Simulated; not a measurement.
**CH6SSi2: rigid torsion scan in Python**

A script is to give a rigid torsion scan; the system is CH6SSi2. SMILES: [SiH3][SiH]1CS1.

Computed with an electronic-structure code through its Python package. Level of theory: B3LYP/cc-pVDZ.

## Step 1: Starting point

Bond lengths: Si1–Si2 2.195 Å, Si2–C3 1.780 Å, Si2–S4 2.230 Å, C3–S4 1.681 Å, Si1–H5 1.502 Å, Si1–H6 1.546 Å, Si1–H7 1.481 Å, Si2–H8 1.452 Å, C3–H9 1.145 Å, C3–H10 1.088 Å. Angles (14 of 19 angles, heavy atoms first): Si1–Si2–C3 118.2°, Si1–Si2–S4 111.6°, C3–Si2–S4 48.0°, Si2–C3–S4 80.1°, Si2–S4–C3 51.9°, Si1–Si2–H8 124.0°, C3–Si2–H8 117.6°, S4–Si2–H8 107.8°, Si2–Si1–H5 114.5°, Si2–Si1–H6 111.5°, Si2–Si1–H7 114.6°, Si2–C3–H9 116.9°, Si2–C3–H10 119.9°, S4–C3–H9 115.7°.

The script holds or builds the structure itself.

## Step 2: The code

The input, torsion.py:

```python
"""Rigid torsion scan of CH6SSi2."""

import dft
from ase import Atoms

SETTINGS = {
    "basis": "cc-pVDZ",
    "xc": "b3lyp",
    "force_tol": 0.02,
}

atoms = Atoms(["Si", "Si", "C", "S", "H", "H", "H", "H", "H", "H"], positions=[
    (-1.3068, 0.735, -0.7836),
    (-0.1702, -0.5882, 0.5487),
    (1.5916, -0.3587, 0.6606),
    (1.5319, -1.5579, -0.5164),
    (-0.49, 1.8118, -1.4382),
    (-2.395, 1.5176, -0.0126),
    (-2.0283, 0.0403, -1.875),
    (-0.7764, -1.5825, 1.4158),
    (2.0917, -0.6557, 1.6467),
    (2.0347, 0.5871, 0.3571),
])

# start the scan from a relaxed geometry
first = (
    dft.Crystal.molecule_from_ase(atoms).calculation()
    .basis(gaussian=SETTINGS["basis"])
    .functional(SETTINGS["xc"])
    .scf(lower_state_search="standard")
    .relax(force_tolerance=SETTINGS["force_tol"], max_steps=80)
)
atoms.positions = first.run(threads=1).report["positions_ang"]

start = atoms.get_dihedral(2, 1, 0, 4)
energies = {}
for turn in range(0, 121, 20):
    turned = atoms.copy()
    turned.set_dihedral(2, 1, 0, 4, start + turn, indices=[0, 4, 5, 6])
    calculation = (
        dft.Crystal.molecule_from_ase(turned).calculation()
        .basis(gaussian=SETTINGS["basis"])
        .functional(SETTINGS["xc"])
        .scf(lower_state_search="standard")
    )
    energies[round((start + turn) % 360)] = calculation.run(threads=1).report["free_energy_ev"]
floor = min(energies.values())
print("dihedral C2-Si1-Si0-H4 (deg)   E - E(min) (kcal/mol)")
for angle, e in sorted(energies.items()):
    print(f"{angle:8d} {23.060548 * (e - floor):14.3f}  " + "#" * int(30 * (e - floor) / max(max(energies.values()) - floor, 1e-9)))
```

## Step 3: What the engine is handed

The package turns the script's settings into the engine's input (first run):

```yaml
crystal:
  periodic: [false, false, false]
  atoms:
    - { symbol: Si, position_ang: [-1.3068, 0.735, -0.7836] }
    - { symbol: Si, position_ang: [-0.1702, -0.5882, 0.5487] }
    - { symbol: C, position_ang: [1.5916, -0.3587, 0.6606] }
    - { symbol: S, position_ang: [1.5319, -1.5579, -0.5164] }
    - { symbol: H, position_ang: [-0.49, 1.8118, -1.4382] }
    - { symbol: H, position_ang: [-2.395, 1.5176, -0.0126] }
    - { symbol: H, position_ang: [-2.0283, 0.0403, -1.875] }
    - { symbol: H, position_ang: [-0.7764, -1.5825, 1.4158] }
    - { symbol: H, position_ang: [2.0917, -0.6557, 1.6467] }
    - { symbol: H, position_ang: [2.0347, 0.5871, 0.3571] }
basis:
  gaussian:
    orbitals: cc-pVDZ
hamiltonian:
  xc: b3lyp
scf:
  lower_state_search: standard
relax:
  f_tol: 0.02
  max_steps: 80
```

## Step 4: Launch

Launch:

```bash
$ python torsion.py
```

Output:

```text
dihedral C2-Si1-Si0-H4 (deg)   E - E(min) (kcal/mol)
      19          0.000
      39          0.208  ######
      59          0.707  ####################
      79          1.012  ##############################
      99          0.820  ########################
     119          0.347  ##########
     139          0.083  ##
```

It took 70 s on 1 thread of Arm Neoverse V1, shared host; peak memory 0.29 GiB.

## Step 5: Path of the relaxation of run 0

Relaxation path:

```csv
step,E - E(step 1) (eV),largest force component (eV/Å)
1,0.0000,4.5267
2,-0.6044,2.4472
3,-0.7946,0.7067
4,-0.8252,0.1405
5,-0.8300,0.0705
6,-0.8322,0.0330
7,-0.8326,0.0095
```

Step 1 is the start.

Before: Bond lengths: Si1–Si2 2.195 Å, Si2–C3 1.780 Å, Si2–S4 2.230 Å, C3–S4 1.681 Å, Si1–H5 1.502 Å, Si1–H6 1.546 Å, Si1–H7 1.481 Å, Si2–H8 1.452 Å, C3–H9 1.145 Å, C3–H10 1.088 Å. Angles (14 of 19 angles, heavy atoms first): Si1–Si2–C3 118.2°, Si1–Si2–S4 111.6°, C3–Si2–S4 48.0°, Si2–C3–S4 80.1°, Si2–S4–C3 51.9°, Si1–Si2–H8 124.0°, C3–Si2–H8 117.6°, S4–Si2–H8 107.8°, Si2–Si1–H5 114.5°, Si2–Si1–H6 111.5°, Si2–Si1–H7 114.6°, Si2–C3–H9 116.9°, Si2–C3–H10 119.9°, S4–C3–H9 115.7°.

After: Bond lengths: Si1–Si2 2.349 Å, Si2–C3 1.871 Å, Si2–S4 2.150 Å, C3–S4 1.889 Å, Si1–H5 1.495 Å, Si1–H6 1.498 Å, Si1–H7 1.496 Å, Si2–H8 1.494 Å, C3–H9 1.096 Å, C3–H10 1.096 Å. Angles (14 of 19 angles, heavy atoms first): Si1–Si2–C3 119.8°, Si1–Si2–S4 117.2°, C3–Si2–S4 55.5°, Si2–C3–S4 69.7°, Si2–S4–C3 54.7°, Si1–Si2–H8 117.3°, C3–Si2–H8 116.4°, S4–Si2–H8 116.2°, Si2–Si1–H5 108.2°, Si2–Si1–H6 110.5°, Si2–Si1–H7 110.2°, Si2–C3–H9 119.2°, Si2–C3–H10 120.1°, S4–C3–H9 113.1°.

Run 0 is this relaxation; the runs after it count from 1.

## Step 6: The engine's runs

The 7 runs, in the order started:

```csv
run,turn (°),energy from run 1 (eV),SCF cycles,CPU time (s)
1,0,0.0000,17,4.2
2,20,0.0090,17,4.2
3,40,0.0307,17,3.9
4,60,0.0439,17,4.2
5,80,0.0356,17,4.2
6,100,0.0151,17,4.2
7,120,0.0036,17,4.2
```

## Step 7: Outcome

```
              quantity     value
         runs compared         7
       range of energy  0.044 eV
lowest point, turn (°)         0
```

In words: The lowest point lies at a turn of 0°, the highest 0.044 eV (4.2 kJ/mol) above it at 60°. The grid can miss the true lowest and highest points, and the rest of the molecule is held rigid. Run 0: The relaxation took 6 moves; the largest shift is 0.225 Å, of atom 7 (H). Caveats:
- The scan is rigid and the energies are electronic, in a modest basis. With rigid groups the curve can differ much from the relaxed path, the start wasn't checked as a minimum of this torsion, and equivalent turns needn't return to the same energy.
- b3lyp holds the VWN-RPA fit, as in Gaussian; the form of ORCA and Turbomole is b3lyp5.
